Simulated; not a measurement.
Predict the output of the script below (unnamed code's Python interface).

`methods_ch4clfosi.py`
```python
from pathlib import Path

import dft as az
import numpy as np

geometry_ang = [
    ("C", (-1.2964, -0.2147, 0.08)),
    ("O", (-0.21, -0.5071, -0.7086)),
    ("Si", (1.254, -0.0301, -0.1703)),
    ("F", (1.3985, -0.1878, 1.4315)),
    ("Cl", (1.4994, 1.9331, -0.6674)),
    ("H", (-2.2312, -0.5363, -0.4495)),
    ("H", (-1.2787, -0.6379, 1.0614)),
    ("H", (-1.4204, 0.9327, 0.1621)),
    ("H", (2.3732, -0.7982, -0.7563)),
]
molecule = az.Crystal.molecule()
for symbol, xyz in geometry_ang:
    molecule = molecule.atom(symbol, xyz)

job = (
    molecule.calculation()
    .basis(gaussian="cc-pVDZ")
    .scf(lower_state_search="off")
)

print("functional    E (Ha)        dipole (D)   HOMO (eV)  LUMO (eV)")
for name in ["pbe", "cam_b3lyp", "hse06", "revpbe", "lda", "lc_wpbe"]:
    report = job.functional(name).forces().orbitals().run(threads=1, runs_dir="runs").report
    lines = Path(report["orbitals_path"]).read_text().splitlines()
    field_of = lambda key: [line.split("=")[1].strip() for line in lines if line.startswith(key)]
    orbitals = [(27.211386 * float(e), s, float(n)) for e, s, n in zip(field_of("Ene="), field_of("Spin="), field_of("Occup="))]
    homo = max(e for e, _, n in orbitals if n > 0.5)
    lumo = min(e for e, _, n in orbitals if n < 0.5)
    dipole = 4.803205 * np.linalg.norm(report["charge_distribution"]["dipole_moment_e_ang"])
    print(f"{name:10s} {report['free_energy_ev'] / 27.211386246:14.6f} {dipole:9.3f} {homo:11.3f} {lumo:10.3f}")
```

Running `python methods_ch4clfosi.py` prints:
```text
functional    E (Ha)        dipole (D)   HOMO (eV)  LUMO (eV)
pbe           -964.832170     1.222      -7.062      0.178
cam_b3lyp     -965.355067     1.265     -10.072      2.268
hse06         -964.888417     1.263      -8.279      0.778
revpbe        -965.180760     1.226      -7.034      0.293
lda           -961.194952     1.229      -7.147     -0.076
lc_wpbe       -965.066308     1.335     -11.474      3.561
```

Notes:
- These settings explore the input space; basis and method may be short of convergence.
- The geometry is a force-field or estimated start, not a minimum of this method, and the basis set is short of its limit. A lower total doesn't mark the better method: functionals have no common bound, and MP2 and coupled cluster aren't variational.
- Levels such as HOMO and LUMO are orbital energies: with these approximate functionals they aren't the ionisation energy and electron affinity, and their gap isn't the fundamental gap.
- For Al to Cl the sets with a tight d function, cc-pV(X+d)Z, are usual.
- hse06 follows the composition of plane-wave codes, whose totals differ by tens of mHa, up to about 0.1 Ha, from the form usual in Gaussian-basis programs (wpbeh).
- Wall time of the script: 17 s on 1 thread of Arm Neoverse V1, with other jobs on the host, peak memory 0.26 GiB.

(Lines on the test bed's own set-up are left out of the output.)
